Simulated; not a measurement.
**Al2H: one candidate of a structure search**

Aim: relax a trial structure of Al2H and see where it ends.

Program: an electronic-structure code. Level of theory: DFT PBE, scalar-relativistic, plane waves, PAW. These are calculated values, not measurements.

**1. The system as given**

Symmetry: P-3m1, No. 164, trigonal system. Conventional cell: a = 2.938 Å, b = 2.938 Å, c = 4.802 Å, α = 90.00°, β = 90.00°, γ = 120.00°. Al (site symmetry 3m) has 3 H at 2.02 Å as nearest neighbours. H (site symmetry -3m) is surrounded by 6 Al at 2.02 Å.

Coordinates:

```cif
data_structure
_symmetry_space_group_name_H-M 'P-3m1'
_symmetry_Int_Tables_number 164
_cell_length_a 2.9375
_cell_length_b 2.9375
_cell_length_c 4.8018
_cell_angle_alpha 90.000
_cell_angle_beta 90.000
_cell_angle_gamma 120.000
_cell_volume 35.88
loop_
_atom_site_label
_atom_site_type_symbol
_atom_site_symmetry_multiplicity
_atom_site_Wyckoff_symbol
_atom_site_fract_x
_atom_site_fract_y
_atom_site_fract_z
_atom_site_occupancy
Al1 Al 2 d 0.33333 0.66667 0.22899 1
H1 H 1 a 0.00000 0.00000 0.00000 1
```

Recipe of the guess: species swapped into a database cell of MgCl2 (P-3m1, No. 164), with H on the Mg sites and Al on the Cl sites. The dimensions are guesses.

**2. Probe: one point on a coarse mesh**

input.yaml

```yaml
crystal:
  lattice:
    - [2.9375103, 0.0, 0.0]
    - [-1.46875515, 2.54395854, 0.0]
    - [0.0, 0.0, 4.80176751]
  atoms:
    - { symbol: Al, position: [0.33333333, 0.66666667, 0.22899248] }
    - { symbol: Al, position: [0.66666667, 0.33333333, 0.77100752] }
    - { symbol: H, position: [0.0, 0.0, 0.0] }
basis:
  ecutwfc: 420
kpoints:
  mp_grid: { grid: [6, 6, 4] }
hamiltonian:
  xc: pbe
scf:
  occupations: { method: gaussian, width: 0.1 }
  lower_state_search: "off"
output:
  forces: true
  stress: true
  eigenvalues: true
```

The run is started by

```console
dft run input.yaml --threads 1 --pin off --max-ram 2560MiB --backend cpu --events-out ev --progress --plain --runs-dir out
```

Log, shortened:

```text
[...]
SCF converged after 6 iterations
Free energy (F): -1089.687083 eV
[...]
E sigma→0 (E₀):  -1089.680694 eV
Entropy (-TS):   -0.012777 eV (-4.259 meV/atom)
Fermi energy:    7.766617 eV
[...]
--- Forces (eV/Å), atoms counted from 1 ---
  atom   1  Al     0.00000000     0.00000000     1.43734689
  atom   2  Al    -0.00000000    -0.00000000    -1.43734689
  atom   3  H      0.00000000     0.00000000     0.00000000
[...]
--- Stress (GPa, compression-positive) ---
        2.358371       0.000000       0.000000
       -0.000000       2.358371      -0.000000
        0.000000       0.000000       1.451045
  P = ⅓ Tr σ = 2.0559 GPa (20.559 kbar)
--- Band table (eV; the first three rows and the last of 24) ---
  k-point 0: bands = ["-4.8579", "2.1342", "2.9317", "14.7589", "16.8478", "16.8478", "17.0017", "17.0017"]
[...]
```

Run time: 0.69 s. Hardware: 1 thread of Intel Xeon at 2.70GHz, shared host; peak memory 0.28 GiB.

Read-out: pressure 2.1 GPa, largest force 1.44 eV/Å, gap on this mesh none (metal). A guess like this is first relaxed loosely on the coarse mesh.

**3. Rough relaxation on the coarse mesh**

Changes to input.yaml since step 2:

```diff
@@ -22 +22,6 @@
   eigenvalues: true
+relax:
+  adjacent_minimum: "off"
+  f_tol: 0.04
+  max_steps: 70
+  cell: { stress_tol: 0.4 }
```

The run is started by

```console
dft run input.yaml --threads 1 --pin off --max-ram 2560MiB --backend cpu --events-out ev --progress --plain --runs-dir out
```

Log:

```text
Warning: RAYON_NUM_THREADS=1 ignored (pool sized by the plan → 1); use --threads N
Engine: dft, x86_64-unknown-linux-gnu
Pseudopotentials: kind: paw
Pseudopotential: Al, paw, valence charge 3, recommended cutoff 420 eV (normal), Al.paw
Pseudopotential: H, paw, valence charge 1, recommended cutoff 420 eV (normal), H.paw
Functional definition: PBE
  parameter kappa = 0.804
  parameter beta = 0.06672455060314922
  exchange = pbe_x(kappa = kappa, mu = beta*pi^2/3)
  correlation = pbe_c(beta = beta)
Crystal: 3 atoms, lattice volume = 35.883 Å³
Basis set: ecut = 420 eV, 701 PW (Γ), exchange–correlation on 40×40×72 points (8 copies of the dense FFT grid, shifted against one another)
Bands: 8, of which v1, the nominal top of the filled ones, is band 4 counted from 1 (3 counted from 0)
Symmetry: 12 space group operations
Space group: P-3m1 (ITA 164), of the structure as read, at distance tolerance 3.3e-5 Å
k-points: 24 of 144
Non-local potential: Al, projectors of the file, l = 0: 2, l = 1: 2, l = 2: 1
Non-local potential: H, projectors of the file, l = 0: 2, l = 1: 1
PAW form: soft (Blöchl's): semilocal exchange-correlation on the pseudo side does not see the compensation charge
PAW one-centre angular grid: Al, 110 points (default); XC on 64 Gauss nodes
PAW one-centre angular grid: H, 110 points (default); XC on 64 Gauss nodes
Initial density: superposition of atomic densities (neutral atoms: chi_scale 0, normalization atom), corrected by the library's trained network
Initial wavefunctions: pseudopotential atomic-orbital guess
Functional: x = pbe(κ = 0.804, μ = 0.2195149727645171), c = pbe(β = 0.06672455060314922)
SCF iter   1: F=—  HF=-1089.688320 eV  |F-HF|=—  |Δ(HF+E_count)|=         —  Δρ=3.76e-3  dr2=5.78e-3  ethr=1.77e-3  ⟨swp⟩=5.3  Hψ=1477  notcnv=0
preconditioner: auto → none  [metal: Δε(μ)=0.061 eV  Ē_g=9.458 eV  σ=0.100 eV  W_gap=0.31  n_scr=2 (ndim 8)  ℏωp=16.4 eV  f_vac=0.000  D(μ)=2.55/eV (n_scr^D=22)  sad-step TF]
SCF iter   2: F=—  HF=-1089.687573 eV  |F-HF|=—  |Δ(HF+E_count)|=   7.47e-4  Δρ=2.18e-3  dr2=2.06e-3  ethr=8.26e-5  ⟨swp⟩=1.0  Hψ=385  notcnv=0
SCF iter   3: F=—  HF=-1089.687044 eV  |F-HF|=—  |Δ(HF+E_count)|=   5.28e-4  Δρ=1.22e-4  dr2=9.36e-6  ethr=2.95e-5  ⟨swp⟩=1.9  Hψ=252  notcnv=0
SCF iter   4: F=—  HF=-1089.687090 eV  |F-HF|=—  |Δ(HF+E_count)|=   4.58e-5  Δρ=1.50e-4  dr2=3.58e-5  ethr=1.34e-7  ⟨swp⟩=2.2  Hψ=241  notcnv=0
SCF iter   5: F=—  HF=-1089.687083 eV  |F-HF|=—  |Δ(HF+E_count)|=   7.48e-6  Δρ=2.13e-5  dr2=6.27e-7  ethr=1.34e-7  ⟨swp⟩=1.9  Hψ=226  notcnv=0
SCF iter   6: F=-1089.687083 eV  HF=-1089.687083 eV  |F-HF|=2.43e-9  |Δ(HF+E_count)|=   9.87e-8  Δρ=2.09e-6  dr2=3.64e-9  ethr=1.43e-9  ⟨swp⟩=5.8  Hψ=964  notcnv=0
SCF 1 converged in 6 iterations: F = -1089.687083 eV  dr2 = 3.64e-9
relax step   1: F+E_penalty+E_count = -1089.68708259 eV  Δ(F+E_penalty+E_count) = +0.000e0 eV  max|allowed force component| = 1.437e0 eV/Å  Δτ_max = 0.0000 Å  P = +2.056 GPa  Ω = 35.883 Å³  (6 SCF iters, dr2 threshold 1.00e-7 eV, accepted)
Crystal: 3 atoms, lattice volume = 33.802 Å³
Basis set: ecut = 420 eV, 627 PW (Γ), exchange–correlation on 40×40×72 points (8 copies of the dense FFT grid, shifted against one another)
Initial density: handed on by an earlier stage of this run
Initial wavefunctions: those handed on with the density
SCF iter   1: F=—  HF=-1090.075599 eV  |F-HF|=—  |Δ(HF+E_count)|=         —  Δρ=1.66e-2  dr2=3.57e-1  ethr=3.10e-3  ⟨swp⟩=4.5  Hψ=1386  notcnv=0
preconditioner: auto → none  [insulator: Δε(μ)=0.205 eV  Ē_g=9.731 eV  σ=0.100 eV  W_gap=0.83  n_scr=2 (ndim 8)  ℏωp=16.9 eV  f_vac=0.000  D(μ)=0.77/eV (n_scr^D=2)  ε∞_Penn≈4.0]
SCF iter   2: F=—  HF=-1089.979179 eV  |F-HF|=—  |Δ(HF+E_count)|=   9.64e-2  Δρ=6.62e-3  dr2=5.12e-2  ethr=3.10e-3  ⟨swp⟩=2.1  Hψ=492  notcnv=0  defer=15
SCF iter   3: F=—  HF=-1089.964149 eV  |F-HF|=—  |Δ(HF+E_count)|=   1.50e-2  Δρ=1.94e-3  dr2=1.07e-3  ethr=7.31e-4  ⟨swp⟩=2.4  Hψ=329  notcnv=0  defer=15
SCF iter   4: F=—  HF=-1089.964002 eV  |F-HF|=—  |Δ(HF+E_count)|=   1.46e-4  Δρ=2.06e-4  dr2=1.09e-5  ethr=1.53e-5  ⟨swp⟩=1.2  Hψ=222  notcnv=0  defer=14
SCF iter   5: F=—  HF=-1089.964053 eV  |F-HF|=—  |Δ(HF+E_count)|=   5.08e-5  Δρ=1.95e-5  dr2=1.64e-7  ethr=4.29e-9  ⟨swp⟩=5.3  Hψ=985  notcnv=0
SCF iter   6: F=-1089.964053 eV  HF=-1089.964053 eV  |F-HF|=3.34e-9  |Δ(HF+E_count)|=   3.68e-8  Δρ=3.86e-6  dr2=7.08e-9  ethr=2.34e-9  ⟨swp⟩=2.0  Hψ=538  notcnv=0
SCF 2 converged in 6 iterations: F = -1089.964053 eV  dr2 = 7.08e-9
relax step   2: F+E_penalty+E_count = -1089.96405315 eV  Δ(F+E_penalty+E_count) = -2.770e-1 eV  max|allowed force component| = 5.819e-2 eV/Å  Δτ_max = 0.1843 Å  P = +4.799 GPa  Ω = 33.802 Å³  energy of the carried Pulay correction = +1.351e-3 eV  (6 SCF iters, dr2 threshold 3.00e-7 eV, accepted)
Crystal: 3 atoms, lattice volume = 35.273 Å³
iter 1 solved again at ethr=1.20e-4 eV; its pass at ethr=3.10e-3 eV (dr2=8.42e-3 eV) is discarded
SCF iter   1: F=—  HF=-1090.086165 eV  |F-HF|=—  |Δ(HF+E_count)|=         —  Δρ=4.65e-3  dr2=8.28e-3  ethr=1.20e-4  ⟨swp⟩=1.0  Hψ=1696  notcnv=0
preconditioner: auto → none  [insulator: Δε(μ)=0.148 eV  Ē_g=9.485 eV  σ=0.100 eV  W_gap=0.70  n_scr=2 (ndim 8)  ℏωp=16.5 eV  f_vac=0.000  D(μ)=0.81/eV (n_scr^D=2)  ε∞_Penn≈4.0]
SCF iter   2: F=—  HF=-1090.083362 eV  |F-HF|=—  |Δ(HF+E_count)|=   2.80e-3  Δρ=1.63e-3  dr2=1.05e-3  ethr=1.18e-4  ⟨swp⟩=1.0  Hψ=192  notcnv=0
SCF iter   3: F=—  HF=-1090.082928 eV  |F-HF|=—  |Δ(HF+E_count)|=   4.34e-4  Δρ=1.04e-4  dr2=3.52e-6  ethr=1.50e-5  ⟨swp⟩=1.6  Hψ=235  notcnv=0
SCF iter   4: F=—  HF=-1090.082958 eV  |F-HF|=—  |Δ(HF+E_count)|=   2.98e-5  Δρ=1.98e-5  dr2=4.49e-7  ethr=4.29e-9  ⟨swp⟩=5.7  Hψ=1081  notcnv=0
SCF iter   5: F=-1090.082957 eV  HF=-1090.082958 eV  |F-HF|=2.18e-7  |Δ(HF+E_count)|=   6.42e-8  Δρ=1.33e-5  dr2=2.54e-7  ethr=4.29e-9  ⟨swp⟩=4.8  Hψ=920  notcnv=0
SCF 3 converged in 5 iterations: F = -1090.082957 eV  dr2 = 2.54e-7
relax step   3: F+E_penalty+E_count = -1090.08295743 eV  Δ(F+E_penalty+E_count) = -1.189e-1 eV  max|allowed force component| = 1.170e-1 eV/Å  Δτ_max = 0.0197 Å  P = +1.092 GPa  Ω = 35.273 Å³  energy of the carried Pulay correction = +3.875e-4 eV  (5 SCF iters, dr2 threshold 3.00e-7 eV, accepted)
Crystal: 3 atoms, lattice volume = 35.676 Å³
Basis set: ecut = 420 eV, 713 PW (Γ), exchange–correlation on 40×40×72 points (8 copies of the dense FFT grid, shifted against one another)
iter 1 solved again at ethr=1.63e-4 eV; its pass at ethr=3.10e-3 eV (dr2=1.14e-2 eV) is discarded
SCF iter   1: F=—  HF=-1090.153707 eV  |F-HF|=—  |Δ(HF+E_count)|=         —  Δρ=4.59e-3  dr2=1.13e-2  ethr=1.63e-4  ⟨swp⟩=1.0  Hψ=1705  notcnv=0
preconditioner: auto → none  [metal: Δε(μ)=0.073 eV  Ē_g=9.464 eV  σ=0.100 eV  W_gap=0.39  n_scr=2 (ndim 8)  ℏωp=16.4 eV  f_vac=0.000  D(μ)=1.47/eV (n_scr^D=10)]
SCF iter   2: F=—  HF=-1090.150285 eV  |F-HF|=—  |Δ(HF+E_count)|=   3.42e-3  Δρ=1.67e-3  dr2=1.61e-3  ethr=1.62e-4  ⟨swp⟩=1.5  Hψ=221  notcnv=0
SCF iter   3: F=—  HF=-1090.149936 eV  |F-HF|=—  |Δ(HF+E_count)|=   3.49e-4  Δρ=6.60e-4  dr2=6.63e-4  ethr=2.30e-5  ⟨swp⟩=2.2  Hψ=253  notcnv=0
SCF iter   4: F=—  HF=-1090.149745 eV  |F-HF|=—  |Δ(HF+E_count)|=   1.91e-4  Δρ=8.45e-5  dr2=1.71e-6  ethr=9.48e-6  ⟨swp⟩=1.7  Hψ=223  notcnv=0
SCF iter   5: F=—  HF=-1090.149747 eV  |F-HF|=—  |Δ(HF+E_count)|=   2.01e-6  Δρ=1.12e-5  dr2=3.32e-8  ethr=4.29e-9  ⟨swp⟩=5.9  Hψ=1076  notcnv=0
SCF iter   6: F=-1090.149747 eV  HF=-1090.149747 eV  |F-HF|=9.86e-10  |Δ(HF+E_count)|=   2.16e-9  Δρ=1.93e-6  dr2=1.67e-9  ethr=4.75e-10  ⟨swp⟩=1.6  Hψ=569  notcnv=0
SCF 4 converged in 6 iterations: F = -1090.149747 eV  dr2 = 1.67e-9
relax step   4: F+E_penalty+E_count = -1090.14974681 eV  Δ(F+E_penalty+E_count) = -6.679e-2 eV  max|allowed force component| = 7.013e-3 eV/Å  Δτ_max = 0.0044 Å  P = -0.108 GPa  Ω = 35.676 Å³  energy of the carried Pulay correction = +1.311e-4 eV  (6 SCF iters, dr2 threshold 3.00e-7 eV, accepted)
Initial wavefunctions: pseudopotential atomic-orbital guess (no wavefunctions were taken with the density)
iter 1 solved again at ethr=2.04e-8 eV; its pass at ethr=3.10e-3 eV (dr2=1.43e-6 eV) is discarded
SCF iter   1: F=—  HF=-1090.150071 eV  |F-HF|=—  |Δ(HF+E_count)|=         —  Δρ=1.43e-4  dr2=4.20e-7  ethr=2.04e-8  ⟨swp⟩=3.0  Hψ=2068  notcnv=0
preconditioner: auto → none  [metal: Δε(μ)=0.055 eV  Ē_g=9.465 eV  σ=0.100 eV  W_gap=0.30  n_scr=2 (ndim 8)  ℏωp=16.4 eV  f_vac=0.000  D(μ)=1.52/eV (n_scr^D=10)]
SCF iter   2: F=—  HF=-1090.150082 eV  |F-HF|=—  |Δ(HF+E_count)|=   1.09e-5  Δρ=7.23e-5  dr2=1.08e-7  ethr=6.00e-9  ⟨swp⟩=2.7  Hψ=282  notcnv=0
SCF iter   3: F=—  HF=-1090.150085 eV  |F-HF|=—  |Δ(HF+E_count)|=   2.95e-6  Δρ=2.17e-6  dr2=4.22e-9  ethr=1.55e-9  ⟨swp⟩=2.2  Hψ=270  notcnv=0
SCF iter   4: F=-1090.150085 eV  HF=-1090.150085 eV  |F-HF|=7.41e-10  |Δ(HF+E_count)|=  2.62e-10  Δρ=9.02e-7  dr2=9.57e-10  ethr=2.74e-11  ⟨swp⟩=4.0  Hψ=544  notcnv=0
SCF 5 converged in 4 iterations: F = -1090.150085 eV  dr2 = 9.57e-10
relax step   5: F+E_penalty+E_count = -1090.15008492 eV  Δ(F+E_penalty+E_count) = -3.381e-4 eV  max|allowed force component| = 7.397e-3 eV/Å  Δτ_max = 0.0000 Å  P = -0.098 GPa  Ω = 35.676 Å³  stress off target by 4.01e-1 GPa  SCF on the basis re-selected at this cell (its energy is not comparable with the rows above)  (4 SCF iters)
basis re-selected at this cell: Δ(F+E_penalty+E_count) = -3.381e-4 eV, ΔP = +0.010 GPa vs the last step (what re-selecting the basis moved, of the pressure what is left beyond the Pulay correction that the steps carried, after the strain that the cell walked since its last selection, with what the two solves' SCF thresholds leave and, on support functions, any second-order correction that the steps lacked; it is no measure of the basis error at this ecutwfc). This SCF's stress stands 4.01e-1 GPa from its target on what of the cell is left free (relax.cell.stress_tol is 4.00e-1 GPa) and its largest allowed force component is 7.40e-3 eV/Å (relax.f_tol is 4.00e-2 eV/Å): not within both, so this SCF does not close the relaxation
Crystal: 3 atoms, lattice volume = 35.611 Å³
iter 1 solved again at ethr=3.74e-7 eV; its pass at ethr=3.10e-3 eV (dr2=2.62e-5 eV) is discarded
SCF iter   1: F=—  HF=-1090.150242 eV  |F-HF|=—  |Δ(HF+E_count)|=         —  Δρ=2.08e-4  dr2=2.56e-5  ethr=3.74e-7  ⟨swp⟩=2.6  Hψ=1570  notcnv=0
preconditioner: auto → none  [metal: Δε(μ)=0.046 eV  Ē_g=9.480 eV  σ=0.100 eV  W_gap=0.26  n_scr=2 (ndim 8)  ℏωp=16.5 eV  f_vac=0.000  D(μ)=1.58/eV (n_scr^D=22)]
SCF iter   2: F=—  HF=-1090.150235 eV  |F-HF|=—  |Δ(HF+E_count)|=   6.41e-6  Δρ=8.69e-5  dr2=5.14e-6  ethr=3.65e-7  ⟨swp⟩=1.8  Hψ=238  notcnv=0
SCF iter   3: F=—  HF=-1090.150234 eV  |F-HF|=—  |Δ(HF+E_count)|=   1.48e-6  Δρ=3.72e-5  dr2=1.21e-6  ethr=7.34e-8  ⟨swp⟩=1.9  Hψ=231  notcnv=0
SCF iter   4: F=-1090.150233 eV  HF=-1090.150233 eV  |F-HF|=5.07e-9  |Δ(HF+E_count)|=   4.23e-7  Δρ=5.36e-6  dr2=9.00e-9  ethr=4.29e-9  ⟨swp⟩=4.9  Hψ=982  notcnv=0
SCF 6 converged in 4 iterations: F = -1090.150233 eV  dr2 = 9.00e-9
relax step   6: F+E_penalty+E_count = -1090.15023322 eV  Δ(F+E_penalty+E_count) = -1.483e-4 eV  max|allowed force component| = 1.047e-2 eV/Å  Δτ_max = 0.0017 Å  P = +0.075 GPa  Ω = 35.611 Å³  energy of the carried Pulay correction = +5.417e-5 eV  (4 SCF iters, dr2 threshold 3.00e-7 eV, accepted)
iter 1 solved again at ethr=1.35e-8 eV; its pass at ethr=3.10e-3 eV (dr2=9.44e-7 eV) is discarded
SCF iter   1: F=—  HF=-1090.150160 eV  |F-HF|=—  |Δ(HF+E_count)|=         —  Δρ=9.32e-6  dr2=1.41e-8  ethr=1.35e-8  ⟨swp⟩=3.1  Hψ=2068  notcnv=0
preconditioner: auto → none  [metal: Δε(μ)=0.045 eV  Ē_g=9.480 eV  σ=0.100 eV  W_gap=0.25  n_scr=2 (ndim 8)  ℏωp=16.5 eV  f_vac=0.000  D(μ)=1.58/eV (n_scr^D=22)]
SCF iter   2: F=—  HF=-1090.150162 eV  |F-HF|=—  |Δ(HF+E_count)|=   1.50e-6  Δρ=4.88e-6  dr2=4.73e-9  ethr=2.02e-10  ⟨swp⟩=2.0  Hψ=278  notcnv=0
SCF iter   3: F=-1090.150162 eV  HF=-1090.150162 eV  |F-HF|=1.26e-10  |Δ(HF+E_count)|=   3.17e-9  Δρ=2.26e-6  dr2=1.59e-9  ethr=2.74e-11  ⟨swp⟩=4.5  Hψ=724  notcnv=0
SCF 7 converged in 3 iterations: F = -1090.150162 eV  dr2 = 1.59e-9
relax step   7: F+E_penalty+E_count = -1090.15016157 eV  Δ(F+E_penalty+E_count) = +7.166e-5 eV  max|allowed force component| = 1.046e-2 eV/Å  Δτ_max = 0.0000 Å  P = +0.073 GPa  Ω = 35.611 Å³  stress off target by 2.51e-1 GPa  SCF on the basis re-selected at this cell (its energy is not comparable with the rows above)  (3 SCF iters)
basis re-selected at this cell: Δ(F+E_penalty+E_count) = +7.166e-5 eV, ΔP = -0.002 GPa vs the last step (what re-selecting the basis moved, of the pressure what is left beyond the Pulay correction that the steps carried, after the strain that the cell walked since its last selection, with what the two solves' SCF thresholds leave and, on support functions, any second-order correction that the steps lacked; it is no measure of the basis error at this ecutwfc). This SCF's stress stands 2.51e-1 GPa from its target on what of the cell is left free (relax.cell.stress_tol is 4.00e-1 GPa) and its largest allowed force component is 1.05e-2 eV/Å (relax.f_tol is 4.00e-2 eV/Å): within both
SCF converged after 3 iterations
Free energy (F): -1090.150162 eV
Harris-Foulkes:  -1090.150162 eV  (|F-HF|=1.26e-10)
Internal energy: -1090.142275 eV  (E = F + TS)
E sigma→0 (E₀):  -1090.146218 eV
Entropy (-TS):   -0.007886 eV (-2.629 meV/atom)
Fermi energy:    7.874406 eV
--- Per-component energies (eV) ---
  E_band       = 20.298713
  E_kinetic    = 58.957622
  E_local      = 12.348487  (includes V_loc(G=0)·N_el)
  E_nonlocal   = 21.862664
  E_hartree    = 2.333568
  E_xc         = -88.619760
  E_vxc        = -69.814303  (∫ρ·V_xc dr)
  E_paw        = -934.948164  (= ΣΔE_a)
  E_vpaw       = -7.721950  (= ΣTr[D̂ρ^β])
  E_aug_tail   = -0.001008  (compensation charges beyond the density's cutoff)
  E_ewald      = -162.075684
  E_smearing   = -0.007886  (= −TS)
  E_closure    = -0.000000  (closes the sum)
  Σ components = -1090.150162   (vs F -1090.150162, Δ=0.00e0)
--- Forces (eV/Å), atoms counted from 1 ---
  atom   1  Al    -0.00000000    -0.00000000    -0.01045674
  atom   2  Al     0.00000000     0.00000000     0.01045674
  atom   3  H     -0.00000000    -0.00000000     0.00000000
  max |Σ_I F_I| component: 1.85e-17 eV/Å
--- Stress (GPa, compression-positive) ---
        0.234760      -0.000000       0.000000
       -0.000000       0.234760      -0.000000
        0.000000      -0.000000      -0.251010
  P = ⅓ Tr σ = 0.0728 GPa (0.728 kbar)
--- Band table (eV; the first three rows and the last of 24) ---
  k-point 0: bands = ["-4.2234", "1.1599", "2.1395", "15.7984", "18.0173", "18.1282", "18.4489", "18.4489"]
  k-point 1: bands = ["-3.9063", "-0.7917", "4.7788", "12.6694", "17.0078", "18.7530", "18.7530", "18.9041"]
  k-point 2: bands = ["-3.3237", "-2.0570", "8.1807", "8.7678", "17.0240", "19.3115", "19.3115", "19.6813"]
  k-point 23: bands = ["2.0304", "5.4194", "5.4194", "5.6794", "6.5681", "6.5681", "14.1229", "15.7767"]
--- Relaxed structure (5 steps of the walk, 5 accepted, 2 SCFs on fresh bases) ---
  F+E_penalty+E_count = -1090.15016157 eV   max|allowed force component| = 1.046e-2 eV/Å   (the final SCF, on the basis selected at the relaxed cell)
  cell:  # Å, volume = 35.6106 Å³
    - [2.8527526251639173, 1.2835657557353805e-32, 8.81154042358019e-18]
    - [-1.4263763125819586, 2.470556244104699, -4.4057702117900965e-18]
    - [1.4403683469497576e-17, 2.0561092575813485e-33, 5.05267107269851]
  atoms:
    - { symbol: Al, position: [0.33333333333333337, 0.6666666666666667, 0.2709058143742557] }
    - { symbol: Al, position: [0.6666666666666667, 0.33333333333333337, 0.7290941856257444] }
    - { symbol: H, position: [1.8879856359555589e-34, -2.197577732568795e-34, 0.0] }
```

Wall time 5.8 s (1 thread of Intel Xeon at 2.70GHz, shared host); peak memory 0.3 GiB.

Relaxation path:

```
step  energy from step 1 (eV/cell)  largest force component (eV/Å)  pressure (GPa)  volume (Å³)
   1                        0.0000                          1.4373            2.06        35.88
   2                       -0.2770                          0.0582            4.80        33.80
   3                       -0.3959                          0.1170            1.09        35.27
   4                       -0.4627                          0.0070           -0.11        35.68
   5                       -0.4630                          0.0074           -0.10        35.68
   6                       -0.4632                          0.0105            0.08        35.61
   7                       -0.4631                          0.0105            0.07        35.61
```

Step 1 is the start. Steps 5, 7 each repeat the geometry before them on a plane-wave basis chosen anew, so the energy can jump there without any move.

|  | before | after | change |
| --- | --- | --- | --- |
| a (Å) | 2.938 | 2.853 | -2.9 % |
| b (Å) | 2.938 | 2.853 | -2.9 % |
| c (Å) | 4.802 | 5.053 | +5.2 % |
| volume (Å³/atom) | 11.96 | 11.87 | -0.8 % |
| shortest distance (Å) | 2.021 | 2.142 | +6.0 % |
| space group (0.01 Å) | P-3m1 | P-3m1 | same |

The run keeps the 12 symmetry operations of the start, so it could not have lowered the symmetry.

(Continued in part 2 of 2.)
